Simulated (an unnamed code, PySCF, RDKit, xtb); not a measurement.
# Isomers of C5H4FNS, a sample narrowed down, part 2 of 2

A sample of isomers of C5H4FNS is drawn. Aim: find which of them has the lowest free energy at 298.15 K, then its properties. The sample is small against all isomers, and the most stable one of this formula need not be in it.

xtb, the unnamed code and PySCF; isolated molecules.

### 12 Putting it together

Energies in kcal/mol from c114a; G adds the thermal terms to the CCSD(T)/def2-SVP + MP2/def2-TZVPP - MP2/def2-SVP energy. The columns left of the relaxed level are at the tight-binding geometries.

| label | SMILES | spin | GFN2-xTB | HF/STO-3G | r2SCAN-D4/def2-SVP | PBE-D3(BJ)/def2-SVP | HF/def2-SVP | MP2/def2-SVP | CCSD(T)/def2-SVP + MP2/def2-TZVPP - MP2/def2-SVP | G | share at equilibrium | T1 |
| --- | --- | --- | --- | --- | --- | --- | --- | --- | --- | --- | --- | --- |
| c114a | Fc1ccc(S)cn1 | singlet | 0.0 | 0.0 | 0.0 | 0.0 | 0.0 | 0.0 | 0.0 | 0.0 | 100.0 % | 0.013 |
| c159a | C=Cc1nc(F)cs1 | singlet | 15.2 | 20.9 | 17.5 | 16.3 | 23.3 | 17.8 | 14.2 | 14.7 | < 0.1 % | 0.015 |
| c822b | C=Cc1scnc1F | singlet | 16.2 | 20.4 | 18.8 | 17.3 | 24.9 | 18.4 | 15.4 | 16.1 | < 0.1 % | 0.014 |

Lowest found: c114a, `Fc1ccc(S)cn1`, a singlet. Bond lengths: C1–C2 1.405 Å, C2–C3 1.397 Å, C3–C4 1.414 Å, C4–C5 1.412 Å, C1–F6 1.342 Å, C1–N7 1.319 Å, C5–N7 1.339 Å, C4–S8 1.772 Å, C2–H9 1.099 Å, C3–H10 1.101 Å, S8–H11 1.362 Å, C5–H12 1.105 Å. Some angles: C1–C2–C3 117.3°, C2–C1–F6 118.8°, C2–C1–N7 124.5°, F6–C1–N7 116.7°, C2–C3–C4 119.4°, C3–C4–C5 117.3°, C3–C4–S8 119.1°, C5–C4–S8 123.6°, C4–C5–N7 123.2°, C1–N7–C5 118.2°.

```xyz
12

C     0.6891    0.3946    0.1691
C    -0.4477    0.0364    0.9129
C    -1.6148   -0.2520    0.2020
C    -1.6052   -0.1735   -1.2094
C    -0.3928    0.1994   -1.8294
F     1.8271    0.6780    0.8222
N     0.7260    0.4758   -1.1471
S    -3.0907   -0.5414   -2.1031
H    -0.4068   -0.0112    2.0100
H    -2.5320   -0.5376    0.7392
H    -2.5642   -0.3283   -3.3411
H    -0.3317    0.2757   -2.9305
```

### 13 Density, orbitals and dipole (PBE0/def2-SVPD)

input.yaml

```yaml
crystal:
  periodic: [false, false, false]
  atoms:
    - {symbol: C, position_ang: [0.689062, 0.394636, 0.169144]}
    - {symbol: C, position_ang: [-0.447678, 0.036418, 0.912916]}
    - {symbol: C, position_ang: [-1.614788, -0.251993, 0.202039]}
    - {symbol: C, position_ang: [-1.605189, -0.173458, -1.209384]}
    - {symbol: C, position_ang: [-0.392755, 0.199378, -1.829415]}
    - {symbol: F, position_ang: [1.827088, 0.678021, 0.822197]}
    - {symbol: N, position_ang: [0.726041, 0.475837, -1.147117]}
    - {symbol: S, position_ang: [-3.090715, -0.541416, -2.103117]}
    - {symbol: H, position_ang: [-0.406774, -0.011213, 2.010011]}
    - {symbol: H, position_ang: [-2.531991, -0.537610, 0.739211]}
    - {symbol: H, position_ang: [-2.564153, -0.328335, -3.341081]}
    - {symbol: H, position_ang: [-0.331704, 0.275739, -2.930485]}
basis:
  gaussian:
    orbitals: def2-SVPD
hamiltonian:
  xc: {name: PBE0}
output:
  forces: true
  orbitals: {seedname: orbitals}
```

Run with:

```
dft run input.yaml --threads 4 --pin off --max-ram 7830MiB --events-out events.jsonl --progress --plain --runs-dir runs
```

The program printed (excerpt; [...] marks lines left out):

```text
Warning: RAYON_NUM_THREADS=4 ignored (pool sized by the plan → 4); use --threads N
Functional definition: PBE0
  name "PBE0"
[...]
1736 factors; their error is unknown
[...]
mean field -20268.21686690 eV, -744.8432315676 hartree, gradient 2.6e-5 eV, S^2 0.000000; 0 other end points of the search recorded, 0 dependent functions left out
[...]
reference -20268.21691365 eV, -744.8432332860 hartree; 33, 33 occupied and 169, 169 virtual orbitals, 1736 factors
[...]
Atom 7 at    -3.090715    -0.541416    -2.103117 Å, force     0.325800     0.104035    -0.239677 eV/Å
Atom 8 at    -0.406774    -0.011213     2.010011 Å, force    -0.016791     0.012564    -0.317607 eV/Å
Atom 9 at    -2.531991    -0.537610     0.739211 Å, force     0.267161     0.082543    -0.147131 eV/Å
Atom 10 at    -2.564153    -0.328335    -3.341081 Å, force    -0.168942    -0.061232     0.264245 eV/Å
Atom 11 at    -0.331704     0.275739    -2.930485 Å, force     0.015367    -0.016765     0.390556 eV/Å
Dipole moment:    -0.481946    -0.134575    -0.008377 e Å
```

Run time: 6.3 s. Hardware: 4 threads of Arm Neoverse V1, shared host; peak memory 0.67 GiB.

### 14 Electronic excitations (TD-PBE0/def2-SVPD)

An in-house driver calls PySCF's response routines at TD-PBE0/def2-SVPD; it has no typed input.

The program printed:

```text
coarse grid: 11688 points
cycle   1  E = -744.7133809314  dE =  1.272e+00  |g| = 4.795e-01  |ddm| = 7.217e+00
cycle   2  E = -744.6824487728  dE =  3.093e-02  |g| = 6.587e-01  |ddm| = 2.207e+00
cycle   3  E = -744.7614743328  dE = -7.903e-02  |g| = 5.446e-02  |ddm| = 1.275e+00
cycle   4  E = -744.7619317737  dE = -4.574e-04  |g| = 3.126e-02  |ddm| = 1.678e-01
cycle   5  E = -744.7621626255  dE = -2.309e-04  |g| = 1.127e-02  |ddm| = 1.024e-01
cycle   6  E = -744.7621962131  dE = -3.359e-05  |g| = 3.592e-03  |ddm| = 3.424e-02
cycle   7  E = -744.7621994143  dE = -3.201e-06  |g| = 8.425e-04  |ddm| = 8.172e-03
final grid: 111872 points
cycle   8  E = -744.8432497873  dE = -2.199e-05  |g| = 8.800e-03  |ddm| = 1.483e-01
cycle   9  E = -744.8432287939  dE =  2.099e-05  |g| = 1.306e-02  |ddm| = 4.309e-02
cycle  10  E = -744.8432688604  dE = -4.007e-05  |g| = 1.386e-03  |ddm| = 2.467e-02
cycle  11  E = -744.8432692934  dE = -4.331e-07  |g| = 3.480e-04  |ddm| = 3.720e-03
cycle  12  E = -744.8432693217  dE = -2.829e-08  |g| = 1.373e-04  |ddm| = 1.401e-03
cycle  13  E = -744.8432693258  dE = -4.103e-09  |g| = 3.166e-05  |ddm| = 3.616e-04
cycle  14  E = -744.8432693261  dE = -2.565e-10  |g| = 1.071e-05  |ddm| = 9.780e-05
converged SCF energy = -744.8432693261

Static polarisability (au): isotropic 86.998, principal 52.799 85.765 122.432

Singlet excitations
state   eV       nm        f      main configurations
  1   4.4433    279.0   0.03272   H->L 0.95
  2   5.0676    244.7   0.00088   H->L+2 0.95
  3   5.2104    238.0   0.00373   H-1->L 0.99
  4   5.3067    233.6   0.23426   H->L+1 0.93
  5   5.8145    213.2   0.00030   H-1->L+1 0.99
  6   5.9718    207.6   0.01306   H->L+3 0.95
  7   6.3081    196.5   0.07117   H-2->L 0.58, H-3->L 0.21, H-2->L+1 0.12
  8   6.6232    187.2   0.00822   H->L+4 0.92

Triplet excitations (Tamm-Dancoff, eV): 3.5674 3.7577 4.5949
```

The roots found:

| excited state | energy (eV) | strength |
| --- | --- | --- |
| 1 | 4.443 | 0.0327 |
| 2 | 5.068 | 0.0009 |
| 3 | 5.210 | 0.0037 |
| 4 | 5.307 | 0.2343 |
| 5 | 5.814 | 0.0003 |
| 6 | 5.972 | 0.0131 |
| 7 | 6.308 | 0.0712 |
| 8 | 6.623 | 0.0082 |

### 15 NMR shieldings (GIAO PBE0/pcSseg-1)

An in-house driver calls PySCF's response routines at GIAO PBE0/pcSseg-1; it has no typed input.

The program printed:

```text
coarse grid: 11688 points
cycle   1  E = -745.0331332875  dE =  1.341e+00  |g| = 5.127e-01  |ddm| = 3.518e+00
cycle   2  E = -745.0007031711  dE =  3.243e-02  |g| = 7.051e-01  |ddm| = 8.923e-01
cycle   3  E = -745.0849407198  dE = -8.424e-02  |g| = 5.608e-02  |ddm| = 4.869e-01
cycle   4  E = -745.0854322588  dE = -4.915e-04  |g| = 3.221e-02  |ddm| = 7.806e-02
cycle   5  E = -745.0856692260  dE = -2.370e-04  |g| = 1.148e-02  |ddm| = 3.690e-02
cycle   6  E = -745.0857033105  dE = -3.408e-05  |g| = 3.544e-03  |ddm| = 1.418e-02
cycle   7  E = -745.0857062930  dE = -2.983e-06  |g| = 1.004e-03  |ddm| = 3.856e-03
final grid: 111872 points
cycle   8  E = -745.1399510400  dE = -2.589e-05  |g| = 8.850e-03  |ddm| = 3.279e-02
cycle   9  E = -745.1399326441  dE =  1.840e-05  |g| = 1.292e-02  |ddm| = 2.149e-02
cycle  10  E = -745.1399692228  dE = -3.658e-05  |g| = 1.418e-03  |ddm| = 1.276e-02
cycle  11  E = -745.1399696342  dE = -4.114e-07  |g| = 3.592e-04  |ddm| = 1.497e-03
cycle  12  E = -745.1399696628  dE = -2.861e-08  |g| = 1.563e-04  |ddm| = 4.521e-04
cycle  13  E = -745.1399696678  dE = -5.030e-09  |g| = 2.998e-05  |ddm| = 1.693e-04
cycle  14  E = -745.1399696680  dE = -2.149e-10  |g| = 1.106e-05  |ddm| = 4.289e-05
converged SCF energy = -745.1399696680

GIAO shielding tensors (ppm)
atom      isotropic    diamagn.    paramagn.     s11        s22        s33       span
  0 C       13.046     248.241    -235.195    -75.826     38.820     76.145    151.971
  1 C       67.738     257.451    -189.713    -18.502     56.020    165.696    184.198
  2 C       40.143     251.638    -211.494    -65.415     21.792    164.053    229.469
  3 C       45.798     266.645    -220.847    -51.053     34.239    154.207    205.261
  4 C       32.163     248.364    -216.201    -59.536     38.896    117.130    176.666
  5 F      243.485     474.241    -230.756    137.541    290.157    302.757    165.216
  6 N      -60.762     333.481    -394.243   -310.616   -110.504    238.834    549.450
  7 S      517.234    1052.776    -535.542    316.138    448.895    786.669    470.531
  8 H       24.294      30.517      -6.223     20.654     25.071     27.156      6.502
  9 H       23.539      30.348      -6.809     19.678     22.710     28.229      8.552
 10 H       27.304      27.559      -0.255     20.648     26.254     35.011     14.363
 11 H       23.094      30.673      -7.579     18.203     23.122     27.958      9.755
```

Isotropic shieldings, averaged over atoms that the bond graph makes equivalent (absolute, not shifts):

| atoms | shielding (ppm) |
| --- | --- |
| C1 | 13.0 |
| C2 | 67.7 |
| C3 | 40.1 |
| C4 | 45.8 |
| C5 | 32.2 |
| F6 | 243.5 |
| N7 | -60.8 |
| S8 | 517.2 |
| H9 | 24.29 |
| H10 | 23.54 |
| H11 | 27.30 |
| H12 | 23.09 |

### 16 The cation at the same geometry (PBE0/def2-SVPD)

input.yaml

```yaml
crystal:
  periodic: [false, false, false]
  atoms:
    - symbol: C
      position_ang: [0.689062, 0.394636, 0.169144]
    - symbol: C
      position_ang: [-0.447678, 0.036418, 0.912916]
    - symbol: C
      position_ang: [-1.614788, -0.251993, 0.202039]
    - symbol: C
      position_ang: [-1.605189, -0.173458, -1.209384]
    - symbol: C
      position_ang: [-0.392755, 0.199378, -1.829415]
    - symbol: F
      position_ang: [1.827088, 0.678021, 0.822197]
    - symbol: "N"
      position_ang: [0.726041, 0.475837, -1.147117]
    - symbol: S
      position_ang: [-3.090715, -0.541416, -2.103117]
    - symbol: H
      position_ang: [-0.406774, -0.011213, 2.010011]
    - symbol: H
      position_ang: [-2.531991, -0.537610, 0.739211]
    - symbol: H
      position_ang: [-2.564153, -0.328335, -3.341081]
    - symbol: H
      position_ang: [-0.331704, 0.275739, -2.930485]
basis:
  gaussian:
    orbitals: def2-SVPD
total_charge: 1
magnetization:
  spin_polarized: true
  initial_magnetization: 1
hamiltonian:
  xc: pbe0
```

Run with:

```
dft run input.yaml --threads 4 --pin off --max-ram 7830MiB --events-out events.jsonl --progress --plain --runs-dir runs
```

The program printed (excerpt; [...] marks lines left out):

```text
Warning: RAYON_NUM_THREADS=4 ignored (pool sized by the plan → 4); use --threads N
[... 2 set-up lines as earlier in the session ...]
[...]
1736 factors; their error is unknown
[...]
mean field -20259.52221770 eV, -744.5237091032 hartree, gradient 6.2e-5 eV, S^2 0.761994; 0 other end points of the search recorded, 0 dependent functions left out
reference -20259.52227075 eV, -744.5237110527 hartree; 33, 32 occupied and 169, 170 virtual orbitals, 1736 factors
Total energy: -20259.52227075 eV, -744.5237110527 hartree
```

Wall time 9 s (4 threads of Arm Neoverse V1, shared host); peak memory 0.85 GiB.

Difference from the parent: 8.69 eV.

### 17 The anion at the same geometry (PBE0/def2-SVPD)

input.yaml

```yaml
crystal:
  periodic: [false, false, false]
  atoms:
    - {symbol: C, position_ang: [0.689062, 0.394636, 0.169144]}
    - {symbol: C, position_ang: [-0.447678, 0.036418, 0.912916]}
    - {symbol: C, position_ang: [-1.614788, -0.251993, 0.202039]}
    - {symbol: C, position_ang: [-1.605189, -0.173458, -1.209384]}
    - {symbol: C, position_ang: [-0.392755, 0.199378, -1.829415]}
    - {symbol: F, position_ang: [1.827088, 0.678021, 0.822197]}
    - {symbol: N, position_ang: [0.726041, 0.475837, -1.147117]}
    - {symbol: S, position_ang: [-3.090715, -0.541416, -2.103117]}
    - {symbol: H, position_ang: [-0.406774, -0.011213, 2.010011]}
    - {symbol: H, position_ang: [-2.531991, -0.537610, 0.739211]}
    - {symbol: H, position_ang: [-2.564153, -0.328335, -3.341081]}
    - {symbol: H, position_ang: [-0.331704, 0.275739, -2.930485]}
basis:
  gaussian: {orbitals: def2-SVPD}
total_charge: -1
magnetization: {spin_polarized: true, initial_magnetization: 1}
hamiltonian: {xc: pbe0}
scf: {lower_state_search: "off"}
```

Run with:

```
dft run input.yaml --threads 4 --pin off --max-ram 7830MiB --events-out events.jsonl --progress --plain --runs-dir runs
```

The program printed (excerpt; [...] marks lines left out):

```text
Warning: RAYON_NUM_THREADS=4 ignored (pool sized by the plan → 4); use --threads N
[... 2 set-up lines as earlier in the session ...]
[...]
1736 factors; their error is unknown
[...]
mean field -20267.88869909 eV, -744.8311716231 hartree, gradient 8.0e-6 eV, S^2 0.765133; 0 other end points of the search recorded, 0 dependent functions left out
reference -20267.88874342 eV, -744.8311732521 hartree; 34, 33 occupied and 168, 169 virtual orbitals, 1736 factors
Total energy: -20267.88874342 eV, -744.8311732521 hartree
Checks for a lower state left out: stability, starts, cluster_reference, orbital_swaps, neighbouring_geometries, increment
```

Wall time 7.5 s (4 threads of Arm Neoverse V1, shared host); peak memory 0.78 GiB.

Parent less the species with the added electron: -0.33 eV. The extra electron isn't bound at this geometry, so the number measures the basis, not the molecule.

### 18 The triplet at the same geometry (PBE0/def2-SVPD)

input.yaml

```yaml
crystal:
  periodic: [false, false, false]
  atoms:
    - symbol: C
      position_ang: [0.689062, 0.394636, 0.169144]
    - symbol: C
      position_ang: [-0.447678, 0.036418, 0.912916]
    - symbol: C
      position_ang: [-1.614788, -0.251993, 0.202039]
    - symbol: C
      position_ang: [-1.605189, -0.173458, -1.209384]
    - symbol: C
      position_ang: [-0.392755, 0.199378, -1.829415]
    - symbol: F
      position_ang: [1.827088, 0.678021, 0.822197]
    - symbol: N
      position_ang: [0.726041, 0.475837, -1.147117]
    - symbol: S
      position_ang: [-3.090715, -0.541416, -2.103117]
    - symbol: H
      position_ang: [-0.406774, -0.011213, 2.010011]
    - symbol: H
      position_ang: [-2.531991, -0.537610, 0.739211]
    - symbol: H
      position_ang: [-2.564153, -0.328335, -3.341081]
    - symbol: H
      position_ang: [-0.331704, 0.275739, -2.930485]
basis:
  gaussian:
    orbitals: def2-SVPD
magnetization:
  spin_polarized: true
  initial_magnetization: 2
hamiltonian:
  xc: {name: PBE0}
```

Run with:

```
dft run input.yaml --threads 4 --pin off --max-ram 7830MiB --events-out events.jsonl --progress --plain --runs-dir runs
```

The program printed (excerpt; [...] marks lines left out):

```text
Warning: RAYON_NUM_THREADS=4 ignored (pool sized by the plan → 4); use --threads N
[... 2 set-up lines as earlier in the session ...]
[...]
1736 factors; their error is unknown
[...]
mean field -20264.60390906 eV, -744.7104578159 hartree, gradient 1.0e-5 eV, S^2 2.019868; 4 other end points of the search recorded, 0 dependent functions left out
reference -20264.60395603 eV, -744.7104595421 hartree; 34, 32 occupied and 168, 170 virtual orbitals, 1736 factors
Total energy: -20264.60395603 eV, -744.7104595421 hartree
```

Wall time 28 s (4 threads of Arm Neoverse V1, shared host); peak memory 1.3 GiB.

It lies 3.61 eV above the singlet.

### 19 Results

What follows sums up all 2 parts.

```
                                           quantity                                                                     value
                             lowest structure found                                                     Fc1ccc(S)cn1, singlet
                                      next finalist                         C=Cc1nc(F)cs1, singlet, 14.7 kcal/mol higher in G
          share at equilibrium, among the finalists                                                                   100.0 %
                                             funnel  25 starts, 25 minima at GFN2-xTB, 18 screening runs, 5 relaxed, 3 ranked
                     dipole moment (PBE0/def2-SVPD)                                                                    2.40 D
                       HOMO energy (PBE0/def2-SVPD)                                                                  -6.82 eV
                       LUMO energy (PBE0/def2-SVPD)                                                                  -1.45 eV
                     HOMO–LUMO gap (PBE0/def2-SVPD)                                                                   5.38 eV
              lowest excitation (TD-PBE0/def2-SVPD)                                                       4.44 eV (f = 0.033)
       strongest of the states computed, same level                                                       5.31 eV (f = 0.234)
lowest triplet excitation, same level, Tamm-Dancoff                                                                   3.57 eV
                         vertical ionisation energy                                                                   8.69 eV
                         vertical electron affinity                        -0.33 eV (unbound: the value depends on the basis)
                      vertical triplet less singlet                                                                  +3.61 eV
```

The search ends on `Fc1ccc(S)cn1`. The margin of 14.7 kcal/mol over the next finalist is beyond the usual error of the last level; it says nothing of structures that weren't ranked. GFN2-xTB, HF/STO-3G, r2SCAN-D4/def2-SVP, PBE-D3(BJ)/def2-SVP, HF/def2-SVP and MP2/def2-SVP already put its bonding pattern lowest among the structures in one piece. 3 minima inside the window were never screened. Lowest found is not proven lowest: the search is finite, and each finalist counts with one conformer. Only 14 drawn patterns were tried, so whole families of isomers are missing, and the result ranks this sample alone. The lowest isomer need not be the one that is made and kept in a bottle, which depends on barriers.
